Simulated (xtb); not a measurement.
**quartet CH3ClFOSi at GFN1-xTB**

We compute energy and forces of quartet CH3ClFOSi. 

The results are computed with xtb 6.7.1.

19 further runs of the same task are left out: 19 set aside as unsound or not needed.

## (1) The molecule

CH3ClFOSi has 8 atoms, charge 0, and is taken as a quartet. SMILES of the parent species: `CO[Si](F)Cl`. The coordinates come from a PBE0-D4/def2-TZVP relaxation. This is one conformer, not always the lowest. That shape belongs to the parent species and isn't relaxed for this state.

Bond lengths: C1–O2 1.415 Å, O2–Si3 1.621 Å, Si3–F4 1.588 Å, Si3–Cl5 2.059 Å, C1–H6 1.093 Å, C1–H7 1.090 Å, C1–H8 1.093 Å. Angles: C1–O2–Si3 127.1°, O2–Si3–F4 105.6°, O2–Si3–Cl5 110.7°, F4–Si3–Cl5 108.5°, O2–C1–H6 110.9°, O2–C1–H7 107.5°, O2–C1–H8 111.2°, H6–C1–H7 108.9°, H6–C1–H8 109.2°, H7–C1–H8 109.1°.

## (2) Energy and gradient at GFN1-xTB

Input file geom.xyz:

```xyz
8

C     -0.45810000    -0.55330000     0.97370000
O      0.27840000    -0.63420000    -0.23160000
Si     1.04040000     0.57550000    -0.99480000
F      1.41430000     0.00760000    -2.42990000
Cl    -0.21620000     2.18770000    -1.23840000
H      0.20700000    -0.40920000     1.82910000
H     -0.99100000    -1.49600000     1.09660000
H     -1.18260000     0.26470000     0.93920000
```

Run with:

```console
$ xtb geom.xyz --gfn 1 -c 0 --uhf 3 --grad -P 1 | tee out.txt
```

What it wrote:

```text
* xtb version 6.7.1
   ID    Z sym.   atoms
    1    6 C      1
    2    8 O      2
    3   14 Si     3
    4    9 F      4
    5   17 Cl     5
    6    1 H      6-8

           -------------------------------------------------
          |                Calculation Setup                |
           -------------------------------------------------

          program call               : xtb geom.xyz --gfn 1 -c 0 --uhf 3 --grad -P 1
          coordinate file            : geom.xyz
          omp threads                :                     1

           -------------------------------------------------
          |                 G F N 1 - x T B                 |
           -------------------------------------------------

      * Hamiltonian:
        H0-scaling (s, p, d)           1.850000    2.250000    2.000000
        zeta-weighting                 0.000000
      * Dispersion:
        s8                             2.400000
        a1                             0.630000
        a2                             5.000000
        s9                             0.000000
      * Repulsion:
        kExp                           1.500000
        rExp                           1.000000
      * Coulomb:
        alpha                          2.000000
        third order                    atomic
        anisotropic                    false
      * Halogen bond correction:
        rad-scale                      1.300000
        damping                        0.440000

          ...................................................
          :                      SETUP                      :
          :.................................................:
          :  # basis functions                  38          :
          :  # atomic orbitals                  36          :
          :  # shells                           18          :
          :  # electrons                        31          :
          :  # halogen bonds                     1          :
          :  max. iterations                   250          :
          :  Hamiltonian                  GFN1-xTB          :
          :  restarted?                      false          :
          :  GBSA solvation                  false          :
          :  PC potential                    false          :
          :  electronic temp.          300.0000000     K    :
          :  accuracy                    1.0000000          :
          :  -> integral cutoff          0.2500000E+02      :
          :  -> integral neglect         0.1000000E-07      :
          :  -> SCF convergence          0.1000000E-05 Eh   :
          :  -> wf. convergence          0.2000000E-04 e    :
          :  Broyden damping             0.4000000          :
          :  net charge                          0          :
          :  unpaired electrons                  3          :
          ...................................................

 iter      E             dE          RMSdq      gap      omega  full diag
   1    -19.4354042 -0.194354E+02  0.789E+00    0.82       0.0  T
   2    -19.3067168  0.128687E+00  0.509E+00    0.20       1.0  T
   3    -19.3649293 -0.582125E-01  0.451E+00    1.76       1.0  T
   4    -19.4990482 -0.134119E+00  0.239E+00    0.55       1.0  T
   5    -19.5591541 -0.601059E-01  0.982E-01    0.57       1.0  T
   6    -19.5549103  0.424376E-02  0.168E+00    0.29       1.0  T
   7    -19.5598883 -0.497795E-02  0.158E+00    0.31       1.0  T
   8    -19.5236631  0.362252E-01  0.241E+00    0.22       1.0  T
   9    -19.5552720 -0.316089E-01  0.912E-01    0.26       1.0  T
  10    -19.5369840  0.182879E-01  0.218E+00    0.37       1.0  T
  11    -19.5418377 -0.485368E-02  0.207E+00    0.37       1.0  T
  12    -19.5577372 -0.158995E-01  0.140E+00    0.38       1.0  T
  13    -19.5605440 -0.280676E-02  0.156E+00    0.31       1.0  T
  14    -19.5757819 -0.152379E-01  0.352E-01    0.36       1.0  T
  15    -19.5761676 -0.385645E-03  0.148E-01    0.38       1.0  T
  16    -19.5764686 -0.301049E-03  0.950E-02    0.36       1.0  T
  17    -19.5764404  0.282212E-04  0.107E-01    0.37       1.0  T
  18    -19.5765321 -0.916563E-04  0.505E-02    0.36       1.0  T
  19    -19.5765559 -0.238466E-04  0.165E-02    0.36       2.1  T
  20    -19.5765571 -0.121373E-05  0.134E-02    0.36       2.6  T
  21    -19.5765590 -0.183302E-05  0.226E-03    0.36      15.7  T
  22    -19.5765590 -0.151533E-07  0.193E-03    0.36      18.3  T
  23    -19.5765590 -0.400985E-07  0.121E-04    0.36     291.8  T
  24    -19.5765590 -0.186386E-09  0.609E-05    0.36     580.5  T

   *** convergence criteria satisfied after 24 iterations ***

         #    Occupation            Energy/Eh            Energy/eV
      -------------------------------------------------------------
         1        2.0000           -0.9254208             -25.1820
       ...           ...                  ...                  ...
        11        2.0000           -0.5100584             -13.8794
        12        2.0000           -0.4900319             -13.3344
        13        1.9617           -0.4823796             -13.1262
        14        1.9269           -0.4817296             -13.1085
        15        1.1114           -0.4773444             -12.9892
        16        1.0000           -0.3331267              -9.0648
        17        0.9991           -0.1386178              -3.7720 (HOMO)
        18        0.0009           -0.1252459              -3.4081 (LUMO)
        19                         -0.1043129              -2.8385
        20                         -0.0975164              -2.6536
        21                         -0.0650303              -1.7696
        22                         -0.0592287              -1.6117
       ...                                ...                  ...
        36                          1.1558106              31.4512
      -------------------------------------------------------------
                  HL-Gap            0.0133720 Eh            0.3639 eV
             Fermi-level           -0.3056244 Eh           -8.3165 eV

 SCC (total)                   0 d,  0 h,  0 min,  0.015 sec
 SCC setup                      ...        0 min,  0.000 sec (  0.616%)
 Dispersion                     ...        0 min,  0.000 sec (  0.248%)
 classical contributions        ...        0 min,  0.000 sec (  0.076%)
 integral evaluation            ...        0 min,  0.002 sec ( 15.474%)
 iterations                     ...        0 min,  0.008 sec ( 55.095%)
 molecular gradient             ...        0 min,  0.004 sec ( 27.277%)
 printout                       ...        0 min,  0.000 sec (  1.111%)

         :::::::::::::::::::::::::::::::::::::::::::::::::::::
         ::                     SUMMARY                     ::
         :::::::::::::::::::::::::::::::::::::::::::::::::::::
         :: total energy             -19.481420076087 Eh    ::
         :: gradient norm              0.091047863566 Eh/a0 ::
         :: HOMO-LUMO gap              0.363869588810 eV    ::
         ::.................................................::
         :: SCC energy               -19.576559008310 Eh    ::
         :: -> electrostatic           0.034540591968 Eh    ::
         :: repulsion energy           0.097823652620 Eh    ::
         :: dispersion energy         -0.002684720397 Eh    ::
         :: halogen bond corr.         0.000000000000 Eh    ::
         :: add. restraining           0.000000000000 Eh    ::
         :: total charge              -0.000000000000 e     ::
         :::::::::::::::::::::::::::::::::::::::::::::::::::::

           -------------------------------------------------
          |                Property Printout                |
           -------------------------------------------------

    * Orbital Energies and Occupations

         #    Occupation            Energy/Eh            Energy/eV
      -------------------------------------------------------------
         1        2.0000           -0.9254208             -25.1820
       ...           ...                  ...                  ...
         5        2.0000           -0.6082808             -16.5522
         6        2.0000           -0.5939107             -16.1611
         7        2.0000           -0.5819806             -15.8365
         8        2.0000           -0.5480251             -14.9125
         9        2.0000           -0.5286607             -14.3856
        10        2.0000           -0.5220218             -14.2049
        11        2.0000           -0.5100584             -13.8794
        12        2.0000           -0.4900319             -13.3344
        13        1.9617           -0.4823796             -13.1262
        14        1.9269           -0.4817296             -13.1085
        15        1.1114           -0.4773444             -12.9892
        16        1.0000           -0.3331267              -9.0648
        17        0.9991           -0.1386178              -3.7720 (HOMO)
        18        0.0009           -0.1252459              -3.4081 (LUMO)
        19                         -0.1043129              -2.8385
        20                         -0.0975164              -2.6536
        21                         -0.0650303              -1.7696
        22                         -0.0592287              -1.6117
        23                         -0.0546372              -1.4868
        24                         -0.0524469              -1.4272
        25                         -0.0197775              -0.5382
        26                         -0.0145275              -0.3953
        27                          0.0318512               0.8667
        28                          0.1007886               2.7426
       ...                                ...                  ...
        36                          1.1558106              31.4512
      -------------------------------------------------------------
                  HL-Gap            0.0133720 Eh            0.3639 eV
             Fermi-level           -0.3056244 Eh           -8.3165 eV

  Mulliken/CM5 charges         n(s)   n(p)   n(d)
     1      0.23588  0.11973   1.058  2.706  0.000
     2     -0.31249 -0.37108   1.681  4.632  0.000
     3      0.39227  0.31991   1.124  1.452  1.032
     4     -0.24506 -0.22164   1.769  5.476  0.000
     5      0.06242  0.10575   1.912  4.957  0.069
     6     -0.07912 -0.01958   1.079  0.000  0.000
     7     -0.02213  0.03801   1.022  0.000  0.000
     8     -0.03178  0.02890   1.032  0.000  0.000

Wiberg/Mayer (AO) data.
largest (>0.10) Wiberg bond orders for each atom

 ---------------------------------------------------------------------------
     #   Z sym  total        # sym  WBO       # sym  WBO       # sym  WBO
 ---------------------------------------------------------------------------
     1   6      3.770 --     2      0.977     6      0.915     7      0.878
                             8      0.805     5      0.115
     2   8      2.372 --     3      1.202     1      0.977
     3  14      4.037 --     4      1.225     5      1.209     2      1.202
                             8      0.129     6      0.119
     4   9      1.288 --     3      1.225
     5  17      1.632 --     3      1.209     1      0.115
     6   1      1.240 --     1      0.915     3      0.119
     7   1      1.178 --     1      0.878
     8   1      1.227 --     1      0.805     3      0.129
 ---------------------------------------------------------------------------

Topologies differ in total number of bonds
Writing topology from bond orders to xtbtopo.mol

 dipole moment from electron density (au)
     X       Y       Z
  -0.4905   0.4786   0.2061  total (Debye):    1.819

           -------------------------------------------------
          | TOTAL ENERGY              -19.481420076087 Eh   |
          | GRADIENT NORM               0.091047863566 Eh/α |
          | HOMO-LUMO GAP               0.363869588810 eV   |
           -------------------------------------------------

------------------------------------------------------------------------
------------------------------------------------------------------------
 total:
 * wall-time:     0 d,  0 h,  0 min,  0.023 sec
 *  cpu-time:     0 d,  0 h,  0 min,  0.023 sec
 * ratio c/w:     0.989 speedup
 SCF:
 * wall-time:     0 d,  0 h,  0 min,  0.015 sec
 *  cpu-time:     0 d,  0 h,  0 min,  0.015 sec
 * ratio c/w:     0.985 speedup
```

Standard error:

```text
normal termination of xtb
```

Run time: 0.038 s. Hardware: 1 thread of Arm Neoverse N1, shared host.

## (3) What came out

At GFN1-xTB:

| quantity | value |
| --- | --- |
| total energy | -19.48142 Eh |
| dipole moment | 1.82 D |
| HOMO energy (partly filled) | -3.77 eV |
| LUMO energy | -3.41 eV |
| dispersion energy | -7.05 kJ/mol |
| largest force on an atom | 3.187 eV/Å |

What this shows: Mulliken charges run from -0.31 on O2 to +0.39 on Si3.
